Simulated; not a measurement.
Born–Oppenheimer molecular dynamics of a periodic cell of 15 atoms, Ba2Ag3Sn2S8 (host BaAg2SnS4, host structure I222, one Ag atom removed). It goes on from the last frame of an earlier run, with new velocities.

Method: DFT PBE-D3(BJ), scalar-relativistic, plane waves, PAW. Settings: accuracy low, cutoff 420 eV, k mesh 1x1x1, fermi-dirac smearing 0.05 eV, no spin polarisation.

* ensemble: NVT, Langevin thermostat
* time step: 2 fs
* steps asked: 400
* set temperature: 1120 K
* friction: 0.02 /fs
* seed: 171664

Frames 2 fs apart, positions in Å, forces in eV/Å.

Velocities at 500.0 fs (Å/ps):

```
Ba 1.81 0.53 -0.19
Ag -0.99 3.78 3.97
Sn 3.32 1.35 -1.64
S 6.66 8.26 3.42
S 7.27 2.75 -0.92
S 0.22 1.59 -5.85
S 7.85 -1.49 3.55
Ba -5.39 -2.45 -5.93
Ag 0.92 -5.67 1.25
Ag 4.70 1.14 4.43
Sn 2.59 -6.43 2.51
S 0.52 -8.23 -12.09
S -3.40 3.50 -7.30
S -3.20 6.32 -2.88
S -3.02 5.37 -4.62
```

```xyz
15
Lattice="6.8473 0.0000 0.0000 0.0000 7.2401 0.0000 0.0000 0.0000 8.2459" Properties=species:S:1:pos:R:3:forces:R:3 time_fs=500.0 energy_less_start_eV=1.770 T=1412
Ba 0.059 0.013 -0.756 0.00 -0.06 1.72
Ag 3.844 -0.003 2.340 -0.48 -0.28 -0.36
Sn -0.032 -0.039 3.874 -0.22 -1.35 -1.10
S 1.079 5.481 5.239 0.54 0.56 -0.13
S 1.972 5.335 1.186 1.19 -0.73 -0.38
S 1.220 1.403 2.534 0.87 0.17 0.12
S 2.055 2.439 6.770 -0.26 -0.43 -0.31
Ba 4.057 3.582 4.142 -0.38 0.20 -0.65
Ag -0.100 3.444 7.191 0.81 0.17 0.00
Ag 3.081 -0.536 5.893 0.08 0.04 -0.62
Sn 3.441 3.654 0.073 0.23 0.34 0.41
S 5.030 1.983 1.122 -0.90 0.79 -0.23
S 4.938 0.910 5.194 0.34 -0.03 -0.20
S 4.990 4.947 6.767 -1.05 -0.79 0.67
S 5.943 5.450 2.233 -0.76 1.41 1.08
15
Lattice="6.8473 0.0000 0.0000 0.0000 7.2401 0.0000 0.0000 0.0000 8.2459" Properties=species:S:1:pos:R:3:forces:R:3 time_fs=502.0 energy_less_start_eV=1.742 T=1306
Ba 0.062 0.014 -0.755 -0.02 -0.07 1.69
Ag 3.843 0.002 2.348 -0.48 -0.30 -0.36
Sn -0.026 -0.037 3.870 -0.26 -1.31 -1.09
S 1.091 5.500 5.246 0.47 0.47 -0.17
S 1.988 5.338 1.182 1.17 -0.74 -0.35
S 1.222 1.408 2.525 0.88 0.16 0.13
S 2.070 2.434 6.774 -0.37 -0.43 -0.37
Ba 4.047 3.576 4.130 -0.38 0.26 -0.62
Ag -0.098 3.433 7.194 0.73 0.26 -0.03
Ag 3.092 -0.533 5.901 0.09 0.06 -0.60
Sn 3.447 3.643 0.077 0.25 0.45 0.36
S 5.030 1.969 1.099 -0.86 0.81 -0.17
S 4.930 0.917 5.180 0.45 -0.07 -0.20
S 4.982 4.958 6.763 -0.93 -0.94 0.67
S 5.938 5.461 2.224 -0.73 1.39 1.10
15
Lattice="6.8473 0.0000 0.0000 0.0000 7.2401 0.0000 0.0000 0.0000 8.2459" Properties=species:S:1:pos:R:3:forces:R:3 time_fs=504.0 energy_less_start_eV=1.709 T=1100
Ba 0.066 0.013 -0.753 -0.04 -0.08 1.67
Ag 3.843 0.004 2.356 -0.48 -0.31 -0.35
Sn -0.019 -0.036 3.866 -0.29 -1.24 -1.10
S 1.101 5.521 5.252 0.43 0.36 -0.20
S 2.004 5.340 1.179 1.15 -0.75 -0.32
S 1.228 1.414 2.520 0.87 0.14 0.15
S 2.082 2.429 6.775 -0.44 -0.41 -0.39
Ba 4.038 3.569 4.120 -0.38 0.30 -0.59
Ag -0.096 3.424 7.197 0.66 0.33 -0.05
Ag 3.103 -0.531 5.910 0.09 0.08 -0.59
Sn 3.454 3.634 0.081 0.23 0.52 0.29
S 5.028 1.958 1.075 -0.82 0.82 -0.09
S 4.922 0.920 5.165 0.55 -0.09 -0.21
S 4.971 4.965 6.760 -0.81 -1.04 0.67
S 5.934 5.470 2.214 -0.70 1.38 1.12
15
Lattice="6.8473 0.0000 0.0000 0.0000 7.2401 0.0000 0.0000 0.0000 8.2459" Properties=species:S:1:pos:R:3:forces:R:3 time_fs=506.0 energy_less_start_eV=1.670 T=1213
Ba 0.068 0.013 -0.750 -0.06 -0.09 1.64
Ag 3.842 0.006 2.361 -0.49 -0.32 -0.35
Sn -0.011 -0.035 3.863 -0.33 -1.13 -1.14
S 1.106 5.542 5.255 0.41 0.24 -0.19
S 2.021 5.343 1.180 1.12 -0.76 -0.29
S 1.237 1.421 2.516 0.85 0.11 0.17
S 2.092 2.424 6.775 -0.50 -0.39 -0.40
Ba 4.028 3.562 4.109 -0.38 0.35 -0.57
Ag -0.094 3.414 7.199 0.60 0.38 -0.07
Ag 3.112 -0.529 5.919 0.08 0.10 -0.57
Sn 3.460 3.626 0.085 0.19 0.58 0.21
S 5.025 1.948 1.052 -0.76 0.81 -0.02
S 4.916 0.923 5.150 0.63 -0.11 -0.21
S 4.960 4.969 6.757 -0.69 -1.11 0.66
S 5.927 5.480 2.208 -0.67 1.37 1.13
15
Lattice="6.8473 0.0000 0.0000 0.0000 7.2401 0.0000 0.0000 0.0000 8.2459" Properties=species:S:1:pos:R:3:forces:R:3 time_fs=508.0 energy_less_start_eV=1.617 T=1258
Ba 0.070 0.014 -0.746 -0.08 -0.11 1.60
Ag 3.842 0.008 2.365 -0.50 -0.34 -0.34
Sn -0.004 -0.035 3.857 -0.38 -1.03 -1.15
S 1.109 5.563 5.253 0.43 0.11 -0.14
S 2.043 5.347 1.182 1.07 -0.76 -0.27
S 1.245 1.426 2.513 0.85 0.10 0.16
S 2.101 2.418 6.773 -0.55 -0.35 -0.40
Ba 4.016 3.554 4.098 -0.39 0.39 -0.54
Ag -0.093 3.402 7.202 0.56 0.42 -0.09
Ag 3.122 -0.526 5.927 0.06 0.11 -0.56
Sn 3.465 3.618 0.088 0.14 0.63 0.12
S 5.022 1.938 1.030 -0.70 0.79 0.06
S 4.911 0.926 5.131 0.71 -0.14 -0.19
S 4.950 4.969 6.755 -0.59 -1.15 0.64
S 5.922 5.492 2.206 -0.65 1.33 1.10
15
Lattice="6.8473 0.0000 0.0000 0.0000 7.2401 0.0000 0.0000 0.0000 8.2459" Properties=species:S:1:pos:R:3:forces:R:3 time_fs=510.0 energy_less_start_eV=1.566 T=1213
Ba 0.072 0.013 -0.741 -0.09 -0.14 1.55
Ag 3.842 0.011 2.366 -0.50 -0.36 -0.34
Sn 0.004 -0.034 3.854 -0.45 -0.95 -1.16
S 1.111 5.581 5.248 0.46 -0.01 -0.06
S 2.070 5.354 1.185 1.02 -0.76 -0.25
S 1.250 1.429 2.513 0.88 0.13 0.12
S 2.114 2.409 6.768 -0.63 -0.32 -0.39
Ba 4.003 3.547 4.088 -0.38 0.43 -0.51
Ag -0.091 3.391 7.205 0.55 0.44 -0.11
Ag 3.131 -0.525 5.933 0.04 0.10 -0.54
Sn 3.470 3.607 0.090 0.11 0.70 0.06
S 5.016 1.930 1.012 -0.63 0.76 0.12
S 4.908 0.924 5.112 0.76 -0.12 -0.17
S 4.941 4.966 6.755 -0.50 -1.17 0.61
S 5.915 5.502 2.207 -0.62 1.28 1.05
15
Lattice="6.8473 0.0000 0.0000 0.0000 7.2401 0.0000 0.0000 0.0000 8.2459" Properties=species:S:1:pos:R:3:forces:R:3 time_fs=512.0 energy_less_start_eV=1.514 T=1337
Ba 0.072 0.013 -0.733 -0.09 -0.17 1.51
Ag 3.841 0.013 2.367 -0.51 -0.38 -0.33
Sn 0.010 -0.033 3.851 -0.52 -0.88 -1.18
S 1.111 5.597 5.242 0.51 -0.13 0.04
S 2.096 5.363 1.191 0.97 -0.78 -0.24
S 1.254 1.433 2.517 0.90 0.17 0.08
S 2.130 2.398 6.761 -0.73 -0.28 -0.38
Ba 3.988 3.541 4.077 -0.38 0.45 -0.48
Ag -0.088 3.382 7.208 0.55 0.45 -0.13
Ag 3.139 -0.524 5.939 0.02 0.10 -0.52
Sn 3.474 3.596 0.091 0.06 0.79 0.02
S 5.011 1.923 1.000 -0.55 0.73 0.18
S 4.908 0.921 5.094 0.77 -0.10 -0.14
S 4.933 4.963 6.759 -0.42 -1.19 0.56
S 5.904 5.514 2.206 -0.58 1.24 1.02
15
Lattice="6.8473 0.0000 0.0000 0.0000 7.2401 0.0000 0.0000 0.0000 8.2459" Properties=species:S:1:pos:R:3:forces:R:3 time_fs=514.0 energy_less_start_eV=1.465 T=1165
Ba 0.071 0.013 -0.724 -0.09 -0.21 1.45
Ag 3.841 0.015 2.369 -0.53 -0.39 -0.32
Sn 0.014 -0.031 3.846 -0.57 -0.83 -1.19
S 1.110 5.612 5.234 0.55 -0.23 0.14
S 2.120 5.372 1.199 0.92 -0.81 -0.25
S 1.260 1.437 2.523 0.94 0.21 0.02
S 2.145 2.387 6.753 -0.79 -0.24 -0.35
Ba 3.972 3.536 4.066 -0.37 0.47 -0.45
Ag -0.083 3.373 7.212 0.55 0.45 -0.16
Ag 3.147 -0.524 5.946 0.00 0.10 -0.51
Sn 3.481 3.585 0.091 -0.02 0.87 -0.01
S 5.010 1.920 0.991 -0.48 0.68 0.23
S 4.911 0.919 5.078 0.76 -0.08 -0.11
S 4.924 4.961 6.766 -0.34 -1.19 0.51
S 5.893 5.525 2.205 -0.54 1.20 0.99
15
Lattice="6.8473 0.0000 0.0000 0.0000 7.2401 0.0000 0.0000 0.0000 8.2459" Properties=species:S:1:pos:R:3:forces:R:3 time_fs=516.0 energy_less_start_eV=1.423 T=1178
Ba 0.071 0.013 -0.716 -0.08 -0.23 1.40
Ag 3.839 0.019 2.371 -0.53 -0.40 -0.32
Sn 0.016 -0.029 3.842 -0.60 -0.80 -1.16
S 1.112 5.625 5.229 0.57 -0.31 0.22
S 2.143 5.378 1.209 0.88 -0.83 -0.26
S 1.264 1.441 2.530 0.97 0.26 -0.04
S 2.159 2.378 6.743 -0.84 -0.20 -0.30
Ba 3.955 3.532 4.056 -0.36 0.49 -0.41
Ag -0.078 3.365 7.216 0.55 0.46 -0.18
Ag 3.156 -0.525 5.955 -0.02 0.11 -0.50
Sn 3.488 3.576 0.092 -0.13 0.94 -0.06
S 5.009 1.921 0.983 -0.39 0.61 0.29
S 4.910 0.916 5.063 0.76 -0.05 -0.08
S 4.919 4.958 6.776 -0.27 -1.19 0.44
S 5.886 5.538 2.205 -0.51 1.15 0.95
15
Lattice="6.8473 0.0000 0.0000 0.0000 7.2401 0.0000 0.0000 0.0000 8.2459" Properties=species:S:1:pos:R:3:forces:R:3 time_fs=518.0 energy_less_start_eV=1.394 T=1085
Ba 0.071 0.012 -0.708 -0.06 -0.25 1.36
Ag 3.839 0.023 2.373 -0.54 -0.41 -0.31
Sn 0.018 -0.026 3.837 -0.64 -0.77 -1.10
S 1.117 5.641 5.226 0.56 -0.39 0.27
S 2.167 5.382 1.220 0.83 -0.85 -0.27
S 1.266 1.449 2.537 1.01 0.31 -0.10
S 2.172 2.369 6.733 -0.87 -0.15 -0.24
Ba 3.940 3.530 4.049 -0.35 0.51 -0.38
Ag -0.074 3.356 7.220 0.56 0.47 -0.19
Ag 3.165 -0.527 5.962 -0.05 0.11 -0.49
Sn 3.495 3.568 0.094 -0.24 0.99 -0.11
S 5.013 1.924 0.978 -0.33 0.55 0.34
S 4.905 0.913 5.051 0.80 -0.02 -0.07
S 4.914 4.956 6.788 -0.20 -1.19 0.37
S 5.880 5.551 2.206 -0.48 1.10 0.91
15
Lattice="6.8473 0.0000 0.0000 0.0000 7.2401 0.0000 0.0000 0.0000 8.2459" Properties=species:S:1:pos:R:3:forces:R:3 time_fs=520.0 energy_less_start_eV=1.373 T=1049
Ba 0.071 0.013 -0.701 -0.05 -0.28 1.31
Ag 3.840 0.028 2.375 -0.54 -0.40 -0.30
Sn 0.020 -0.025 3.830 -0.69 -0.72 -1.02
S 1.122 5.658 5.222 0.55 -0.48 0.33
S 2.191 5.389 1.226 0.76 -0.85 -0.25
S 1.263 1.461 2.546 1.06 0.35 -0.17
S 2.188 2.359 6.725 -0.92 -0.10 -0.18
Ba 3.927 3.527 4.043 -0.34 0.52 -0.35
Ag -0.071 3.345 7.224 0.58 0.47 -0.21
Ag 3.174 -0.530 5.969 -0.05 0.12 -0.47
Sn 3.501 3.563 0.096 -0.30 0.98 -0.14
S 5.021 1.927 0.976 -0.31 0.53 0.37
S 4.901 0.910 5.040 0.84 0.00 -0.07
S 4.911 4.954 6.802 -0.13 -1.17 0.28
S 5.873 5.564 2.208 -0.45 1.03 0.86
15
Lattice="6.8473 0.0000 0.0000 0.0000 7.2401 0.0000 0.0000 0.0000 8.2459" Properties=species:S:1:pos:R:3:forces:R:3 time_fs=522.0 energy_less_start_eV=1.361 T=894
Ba 0.073 0.017 -0.694 -0.04 -0.31 1.26
Ag 3.841 0.033 2.377 -0.54 -0.40 -0.29
Sn 0.022 -0.025 3.821 -0.73 -0.65 -0.94
S 1.129 5.675 5.219 0.53 -0.58 0.39
S 2.213 5.395 1.231 0.69 -0.84 -0.23
S 1.258 1.474 2.554 1.10 0.39 -0.23
S 2.202 2.348 6.721 -0.96 -0.05 -0.14
Ba 3.915 3.526 4.040 -0.33 0.52 -0.33
Ag -0.068 3.336 7.229 0.59 0.48 -0.22
Ag 3.181 -0.534 5.974 -0.04 0.15 -0.45
Sn 3.508 3.560 0.098 -0.35 0.94 -0.14
S 5.029 1.928 0.975 -0.30 0.52 0.39
S 4.897 0.908 5.029 0.87 0.00 -0.06
S 4.906 4.950 6.815 -0.04 -1.13 0.20
S 5.871 5.577 2.211 -0.45 0.95 0.80
```

Of the whole run (800 fs, mean temperature of the second half 1129 K): A run of 0.8 ps of so small a system gives no equilibrium averages. Limits of this set-up: coarse k mesh, odd electron count without spin, low accuracy level.

The run took 29 min on 1 thread of Arm Neoverse V1, with other jobs on the host, peak memory 0.55 GiB.
